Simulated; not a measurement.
**InH: from the start to rest**

The start is InH, a borrowed structure type, volume estimated. Where does it settle when we relax cell and atoms, and what is it like there?

Computed, not measured: unnamed code, DFT, PBE, no spin polarisation, plane waves, PAW.

### Step 1. The structure

Symmetry: Fm-3m, No. 225, cubic system. Conventional cell: a = 5.131 Å, b = 5.131 Å, c = 5.131 Å, α = 90.00°, β = 90.00°, γ = 90.00°. In (site symmetry m-3m) has 6 H at 2.57 Å as nearest neighbours. H (site symmetry m-3m) is surrounded by 6 In at 2.57 Å.

Structure file:

```cif
data_structure
_symmetry_space_group_name_H-M 'P 1'
_symmetry_Int_Tables_number 1
_cell_length_a 3.6284
_cell_length_b 3.6284
_cell_length_c 3.6284
_cell_angle_alpha 60.000
_cell_angle_beta 60.000
_cell_angle_gamma 60.000
_cell_volume 33.78
loop_
_atom_site_label
_atom_site_type_symbol
_atom_site_fract_x
_atom_site_fract_y
_atom_site_fract_z
_atom_site_occupancy
In1 In 0.00000 0.00000 0.00000 1
H1 H 0.50000 0.50000 0.50000 1
```

It starts from an earlier solution of the starting cell (checkpoint.read).

### Step 2. Relaxing

input.yaml

```yaml
crystal:
  lattice:
    - [0.0, 2.565644, 2.565644]
    - [2.565644, 0.0, 2.565644]
    - [2.565644, 2.565644, 0.0]
  atoms:
    - { symbol: In, position: [0.0, 0.0, 0.0] }
    - { symbol: H, position: [0.5, 0.5, 0.5] }
  symmetry: { tolerance: 0.0003 }
kpoints:
  mp_grid: { grid: [11, 11, 11], shift: [0, 0, 0] }
magnetization:
  spin_polarized: false
scf:
  occupations: { method: fermi_dirac }
  lower_state_search: "off"
hamiltonian:
  pseudopotentials: { kind: paw }
  xc: pbe
basis:
  ecutwfc: 420
  fft_grid_basis: typed
relax:
  max_steps: 60
  cell: { p_target: 0.0 }
output:
  forces: true
  stress: true
  eigenvalues: true
  bader: true
  populations: true
  elf: true
  write_potential: true
  volumetric_format: npy
  dos:
    e_range: [-12, 8]
    de: 0.05
    projected: { site_lists: { H: [H], In: [In] } }
checkpoint:
  read: saved_state
```

Run with:

```sh
$ dft run input.yaml --threads 2 --pin off --max-ram 3584MiB --backend cpu --events-out ev --progress --plain --runs-dir out
```

**Question.** What will these runs give? Wanted: moves; energy gained; largest move; cell; volume; pressure at the end; character; Bader charges.

**Answer**, as computed:

```
                                                 quantity                                                                      value
                                                    moves                                                                          3
                                            energy gained                                                               6.0 meV/atom
                                             largest move                                                                     0.00 Å
                     space group (0.01 Å), before / after                                                              Fm-3m / Fm-3m
                                                     cell  a = 3.557 Å, b = 3.557 Å, c = 3.557 Å, α = 60.00°, β = 60.00°, γ = 60.00°
                                                   volume                                                     15.91 Å³/atom (-5.8 %)
                                      pressure at the end                                                                   0.00 GPa
           formation energy (elements from separate runs)                                                               0.49 eV/atom
                                                character                                                                      metal
density of states, mean within 0.25 eV of the Fermi level                                                       0.56 per eV per cell
                                            Bader charges                                                        In +0.44, H -0.44 e
```

What this shows: The volume shrank by 5.8 %, and the atoms end where they began within the cell; the energy fell by 6.0 meV per atom. With 48 symmetry operations imposed, the end may be a saddle point towards distortions that break them. It is a metal; within 0.25 eV of the Fermi level the density of states averages 0.56 per eV per cell, mostly In p (47 %), In s (27 %) and H s (23 %). By Bader's partition In gives up most (+0.44 e) and H takes most (-0.44 e). Against the elements' reference phases (In body-centred tetragonal, H2 molecule; separate runs with the same functional) the formation energy is 0.49 eV per atom, so at this geometry it is not bound against them.

The run behind this (2 atoms in its input) needed 10 s of wall time on 2 threads of Arm Neoverse V1, with a peak memory of 0.31 GiB. The host was shared, and the program was a development build.
